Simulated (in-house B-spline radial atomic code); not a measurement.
**Rg²¹⁺: excited configurations in jj coupling**

How much energy does it take to promote electrons of Rg²¹⁺ to other shells? Each configuration is solved by itself and compared with the reference.

Program: in-house B-spline radial atomic code version 1. Level of theory: Dirac-Hartree-Fock, average of configuration, Fermi nucleus, basis-set limit. These are calculated values, not measurements, unless marked.

## Step 1: The system

* element: roentgenium (Z = 111)
* charge: +21
* electrons: 90
* configuration: 1s2 2s2 2p6 3s2 3p6 3d10 4s2 4p6 4d10 4f14 5s2 5p6 5d10 5f-4 6s2 6p6
* Hamiltonian: Dirac-Coulomb
* nucleus: Fermi, rms radius 6.052 fm

In configurations, a minus sign after the shell means j = l − 1/2 and a plus sign j = l + 1/2; the count of electrons follows.

The configuration is taken from the isoelectronic series, and need not be the lowest at this charge.

Settings, as recorded:

```ini
Z = 111
electrons = 90.0
configuration = 1s2 2s2 2p6 3s2 3p6 3d10 4s2 4p6 4d10 4f14 5s2 5p6 5d10 5f-4 6s2 6p6
hamiltonian = dirac
method = hf
spin_polarised = False
nucleus = fermi
rms_radius = 6.0522139476378785
mass_number = 282
atomic_mass = 282.169343
speed_of_light = 137.035999084
```

From the earlier run of the reference: total energy -46004.026336 hartree. Levels, eight at most:

| orbital | occupation | energy (eV) | <r> (bohr) |
| --- | --- | --- | --- |
| 5p1/2 | 2 | -1176.28 | 0.4646 |
| 5p3/2 | 4 | -959.31 | 0.5378 |
| 5d3/2 | 4 | -793.42 | 0.5625 |
| 5d5/2 | 6 | -751.51 | 0.5829 |
| 6s1/2 | 2 | -578.82 | 0.8459 |
| 5f5/2 | 4 | -557.94 | 0.6284 |
| 6p1/2 | 2 | -528.14 | 0.8725 |
| 6p3/2 | 4 | -456.89 | 0.9932 |

## Step 2: Configuration 1s2 2s2 2p6 3s2 3p6 3d10 4s2 4p6 4d10 4f-6 4f+7 5s2 5p6 5d10 5f-4 6s2 6p6 7f+1

Settings: those of step 1 with these lines changed.

```diff
@@ -2,3 +2,3 @@
 electrons = 90.0
-configuration = 1s2 2s2 2p6 3s2 3p6 3d10 4s2 4p6 4d10 4f14 5s2 5p6 5d10 5f-4 6s2 6p6
+configuration = 1s2 2s2 2p6 3s2 3p6 3d10 4s2 4p6 4d10 4f-6 4f+7 5s2 5p6 5d10 5f-4 6s2 6p6 7f+1
 hamiltonian = dirac
```

Results of the run (chosen fields of its result record, rounded):

```text
{
  "status": "converged",
  "iterations": 9,
  "energy [hartree]": {"total": -45956.5758645, "kinetic": 64965.4750664, "nuclear": -124833.182357, "coulomb": 14545.4243859, "exact_exchange": -634.292960244},
  "breit [hartree]": {"gaunt": 85.65513, "retardation": -8.692405, "frequency_dependence": -2.461248},
  "qed [hartree]": {"uehling": -28.98384, "wichmann_kroll": 1.822194},
  "recoil [hartree]": 0.04385723,
  "orbitals [hartree, bohr; first row names the columns]": [
    ["name", "occ", "eps", "<r>"],
    ["1s1/2", 2.0, -6921.8787, 0.0099946],
    ["2s1/2", 2.0, -1425.8316, 0.040988],
    ["2p1/2", 2.0, -1386.6909, 0.031932],
    ["2p3/2", 4.0, -1008.1132, 0.045108],
    ["3s1/2", 2.0, -401.04222, 0.10844],
    ["3p1/2", 2.0, -382.4391, 0.10043],
    ["3p3/2", 4.0, -290.32668, 0.12375],
    ["3d3/2", 4.0, -261.77259, 0.10571],
    ["3d5/2", 6.0, -245.77795, 0.11204],
    ["4s1/2", 2.0, -130.91312, 0.23208],
    ["4p1/2", 2.0, -121.90755, 0.2277],
    ["4p3/2", 4.0, -95.192443, 0.26898],
    ["4d3/2", 4.0, -81.255933, 0.26035],
    ["4d5/2", 6.0, -76.718385, 0.27138],
    ["4f5/2", 6.0, -58.647954, 0.25032],
    ["4f7/2", 7.0, -57.209869, 0.25563],
    ["5s1/2", 2.0, -48.571383, 0.45419],
    ["5p1/2", 2.0, -44.472849, 0.46095],
    ["5p3/2", 4.0, -36.320954, 0.53287],
    ["5d3/2", 4.0, -30.193018, 0.55556],
    ["5d5/2", 6.0, -28.602833, 0.57565],
    ["5f5/2", 4.0, -21.442007, 0.61559],
    ["6s1/2", 2.0, -21.920487, 0.83495],
    ["6p1/2", 2.0, -20.027931, 0.85998],
    ["6p3/2", 4.0, -17.316214, 0.97754],
    ["7f7/2", 1.0, -7.368669, 2.0059]
  ],
  "sum_r [bohr^k]": {"-1": 1125.434, "1": 31.71673, "2": 22.12214},
  "energy_minus_base [hartree]": 47.4504719
}
```

Wall time 1.2 s (1 thread, shared host).

energy_minus_base is the energy less that of the reference run.

## Step 3: 1s2 2s2 2p6 3s2 3p6 3d10 4s2 4p6 4d10 4f14 5s2 5p6 5d-3 5d+6 5f-1 5f+3 6s2 6p6 6d+1

Settings, as recorded:

```ini
Z = 111
electrons = 90.0
configuration = 1s2 2s2 2p6 3s2 3p6 3d10 4s2 4p6 4d10 4f14 5s2 5p6 5d-3 5d+6 5f-1 5f+3 6s2 6p6 6d+1
hamiltonian = dirac
method = hf
spin_polarised = False
nucleus = fermi
rms_radius = 6.0522139476378785
mass_number = 282
atomic_mass = 282.169343
speed_of_light = 137.035999084
```

From the record:

```text
{
  "status": "converged",
  "iterations": 9,
  "energy [hartree]": {"total": -45988.4184928, "kinetic": 64985.8598211, "nuclear": -124983.390083, "coulomb": 14645.4388147, "exact_exchange": -636.327045404},
  "breit [hartree]": {"gaunt": 85.60479, "retardation": -8.68879, "frequency_dependence": -2.460793},
  "qed [hartree]": {"uehling": -28.98053, "wichmann_kroll": 1.821985},
  "recoil [hartree]": 0.04385051,
  "orbitals [hartree, bohr; first row names the columns]": [
    ["name", "occ", "eps", "<r>"],
    ["1s1/2", 2.0, -6920.4914, 0.0099945],
    ["2s1/2", 2.0, -1424.339, 0.040986],
    ["2p1/2", 2.0, -1385.2134, 0.031929],
    ["2p3/2", 4.0, -1006.6152, 0.045105],
    ["3s1/2", 2.0, -399.40445, 0.10845],
    ["3p1/2", 2.0, -380.74969, 0.10042],
    ["3p3/2", 4.0, -288.74887, 0.12379],
    ["3d3/2", 4.0, -260.02181, 0.10571],
    ["3d5/2", 6.0, -244.26221, 0.11209],
    ["4s1/2", 2.0, -129.5782, 0.23252],
    ["4p1/2", 2.0, -120.49299, 0.22823],
    ["4p3/2", 4.0, -94.037482, 0.26976],
    ["4d3/2", 4.0, -79.943375, 0.2616],
    ["4d5/2", 6.0, -75.642201, 0.27245],
    ["4f5/2", 6.0, -57.213235, 0.25196],
    ["4f7/2", 8.0, -55.999751, 0.25712],
    ["5s1/2", 2.0, -47.834438, 0.45617],
    ["5p1/2", 2.0, -43.524496, 0.46252],
    ["5p3/2", 4.0, -35.791181, 0.53582],
    ["5d3/2", 3.0, -29.336605, 0.55911],
    ["5d5/2", 6.0, -28.254591, 0.57942],
    ["5f5/2", 1.0, -20.766576, 0.62356],
    ["5f7/2", 3.0, -20.600068, 0.63231],
    ["6s1/2", 2.0, -21.546773, 0.84067],
    ["6p1/2", 2.0, -19.598808, 0.868],
    ["6p3/2", 4.0, -17.042226, 0.98493],
    ["6d5/2", 1.0, -14.150786, 1.094]
  ],
  "sum_r [bohr^k]": {"-1": 1126.787, "1": 30.71083, "2": 18.96334},
  "energy_minus_base [hartree]": 15.6078437
}
```

Run time: 1.2 s. Hardware: 1 thread, shared host.

## Step 4: Run with 1s2 2s2 2p6 3s2 3p6 3d10 4s2 4p6 4d10 4f14 5s2 5p6 5d10 5f-1 5f+3 6s2 6p-1 6p+4 7g-1

Settings, as recorded:

```ini
Z = 111
electrons = 90.0
configuration = 1s2 2s2 2p6 3s2 3p6 3d10 4s2 4p6 4d10 4f14 5s2 5p6 5d10 5f-1 5f+3 6s2 6p-1 6p+4 7g-1
hamiltonian = dirac
method = hf
spin_polarised = False
nucleus = fermi
rms_radius = 6.0522139476378785
mass_number = 282
atomic_mass = 282.169343
speed_of_light = 137.035999084
```

From the record:

```text
{
  "status": "converged",
  "iterations": 9,
  "energy [hartree]": {"total": -45989.6329434, "kinetic": 64978.3793284, "nuclear": -124973.639561, "coulomb": 14642.6999001, "exact_exchange": -637.07261069},
  "breit [hartree]": {"gaunt": 85.58732, "retardation": -8.687105, "frequency_dependence": -2.461859},
  "qed [hartree]": {"uehling": -28.97524, "wichmann_kroll": 1.821598},
  "recoil [hartree]": 0.04387528,
  "orbitals [hartree, bohr; first row names the columns]": [
    ["name", "occ", "eps", "<r>"],
    ["1s1/2", 2.0, -6920.52, 0.0099945],
    ["2s1/2", 2.0, -1424.3042, 0.040985],
    ["2p1/2", 2.0, -1385.1863, 0.03193],
    ["2p3/2", 4.0, -1006.5702, 0.045105],
    ["3s1/2", 2.0, -399.37761, 0.10845],
    ["3p1/2", 2.0, -380.71582, 0.10043],
    ["3p3/2", 4.0, -288.72308, 0.12379],
    ["3d3/2", 4.0, -260.01127, 0.1057],
    ["3d5/2", 6.0, -244.22794, 0.11209],
    ["4s1/2", 2.0, -129.56962, 0.23253],
    ["4p1/2", 2.0, -120.48959, 0.22826],
    ["4p3/2", 4.0, -94.032221, 0.26981],
    ["4d3/2", 4.0, -79.973101, 0.26132],
    ["4d5/2", 6.0, -75.632301, 0.27255],
    ["4f5/2", 6.0, -57.222506, 0.2521],
    ["4f7/2", 8.0, -55.99191, 0.25723],
    ["5s1/2", 2.0, -47.923477, 0.45703],
    ["5p1/2", 2.0, -43.690679, 0.46445],
    ["5p3/2", 4.0, -35.91165, 0.53697],
    ["5d3/2", 4.0, -29.458326, 0.56034],
    ["5d5/2", 6.0, -28.372684, 0.58127],
    ["5f5/2", 1.0, -20.986935, 0.62511],
    ["5f7/2", 3.0, -20.738776, 0.63532],
    ["6s1/2", 2.0, -21.658803, 0.8416],
    ["6p1/2", 1.0, -19.859085, 0.86775],
    ["6p3/2", 4.0, -17.198945, 0.98539],
    ["7g7/2", 1.0, -5.8881371, 2.3307]
  ],
  "sum_r [bohr^k]": {"-1": 1126.699, "1": 31.68052, "2": 23.39244},
  "energy_minus_base [hartree]": 14.3933931
}
```

Run time: 1.4 s. Hardware: 1 thread, shared host.

## Step 5: Run with 1s2 2s2 2p6 3s2 3p6 3d10 4s2 4p6 4d10 4f14 5s2 5p6 5d-4 5d+5 5f-4 6s2 6p6 8g+1

Settings, as recorded:

```ini
Z = 111
electrons = 90.0
configuration = 1s2 2s2 2p6 3s2 3p6 3d10 4s2 4p6 4d10 4f14 5s2 5p6 5d-4 5d+5 5f-4 6s2 6p6 8g+1
hamiltonian = dirac
method = hf
spin_polarised = False
nucleus = fermi
rms_radius = 6.0522139476378785
mass_number = 282
atomic_mass = 282.169343
speed_of_light = 137.035999084
```

From the record:

```text
{
  "status": "converged",
  "iterations": 9,
  "energy [hartree]": {"total": -45980.9163398, "kinetic": 64982.9369388, "nuclear": -124930.155922, "coulomb": 14603.452938, "exact_exchange": -637.150294541},
  "breit [hartree]": {"gaunt": 85.63365, "retardation": -8.687042, "frequency_dependence": -2.459282},
  "qed [hartree]": {"uehling": -28.98086, "wichmann_kroll": 1.822006},
  "recoil [hartree]": 0.04384022,
  "orbitals [hartree, bohr; first row names the columns]": [
    ["name", "occ", "eps", "<r>"],
    ["1s1/2", 2.0, -6920.9745, 0.0099945],
    ["2s1/2", 2.0, -1424.8304, 0.040986],
    ["2p1/2", 2.0, -1385.7235, 0.03193],
    ["2p3/2", 4.0, -1007.09, 0.045105],
    ["3s1/2", 2.0, -399.8964, 0.10845],
    ["3p1/2", 2.0, -381.2859, 0.10043],
    ["3p3/2", 4.0, -289.21325, 0.12378],
    ["3d3/2", 4.0, -260.61353, 0.10571],
    ["3d5/2", 6.0, -244.68531, 0.11209],
    ["4s1/2", 2.0, -130.06074, 0.23251],
    ["4p1/2", 2.0, -121.01868, 0.22816],
    ["4p3/2", 4.0, -94.506108, 0.26974],
    ["4d3/2", 4.0, -80.487407, 0.26132],
    ["4d5/2", 6.0, -76.081077, 0.27272],
    ["4f5/2", 6.0, -57.796995, 0.25184],
    ["4f7/2", 8.0, -56.412478, 0.25718],
    ["5s1/2", 2.0, -48.317377, 0.45619],
    ["5p1/2", 2.0, -44.252273, 0.46338],
    ["5p3/2", 4.0, -36.137152, 0.53573],
    ["5d3/2", 4.0, -30.108996, 0.55938],
    ["5d5/2", 5.0, -28.540472, 0.57914],
    ["5f5/2", 4.0, -21.408118, 0.62165],
    ["6s1/2", 2.0, -21.990708, 0.83815],
    ["6p1/2", 2.0, -20.111563, 0.86316],
    ["6p3/2", 4.0, -17.407987, 0.98083],
    ["8g9/2", 1.0, -4.416815, 3.2701]
  ],
  "sum_r [bohr^k]": {"-1": 1126.307, "1": 32.80291, "2": 29.63774},
  "energy_minus_base [hartree]": 23.1099967
}
```

Run time: 1.3 s. Hardware: 1 thread, shared host.

## Step 6: All configurations in order

| net move | configuration | energy above the reference (eV) | largest <r> (bohr) |
| --- | --- | --- | --- |
| 3×5f5/2, 6p1/2 → 3×5f7/2, 7g7/2 | 1s2 2s2 2p6 3s2 3p6 3d10 4s2 4p6 4d10 4f14 5s2 5p6 5d10 5f-1 5f+3 6s2 6p-1 6p+4 7g-1 | 391.66 | 2.33 |
| 5d3/2, 3×5f5/2 → 3×5f7/2, 6d5/2 | 1s2 2s2 2p6 3s2 3p6 3d10 4s2 4p6 4d10 4f14 5s2 5p6 5d-3 5d+6 5f-1 5f+3 6s2 6p6 6d+1 | 424.71 | 1.09 |
| 5d5/2 → 8g9/2 | 1s2 2s2 2p6 3s2 3p6 3d10 4s2 4p6 4d10 4f14 5s2 5p6 5d-4 5d+5 5f-4 6s2 6p6 8g+1 | 628.86 | 3.27 |
| 4f7/2 → 7f7/2 | 1s2 2s2 2p6 3s2 3p6 3d10 4s2 4p6 4d10 4f-6 4f+7 5s2 5p6 5d10 5f-4 6s2 6p6 7f+1 | 1291.19 | 2.01 |

What this shows: The lowest of them is 3×5f5/2, 6p1/2 → 3×5f7/2, 7g7/2 at 391.66 eV and the highest 4f7/2 → 7f7/2 at 1291.19 eV. 2 of them lie more than 2 % above the ionisation threshold that Koopmans' theorem gives (456.89 eV), where such states can decay by emitting an electron. Two partly filled shells share a symmetry and can mix in the average, which may lower the energy, for: 4f7/2 → 7f7/2. These are averages over configurations, without correlation, not spectroscopic levels.
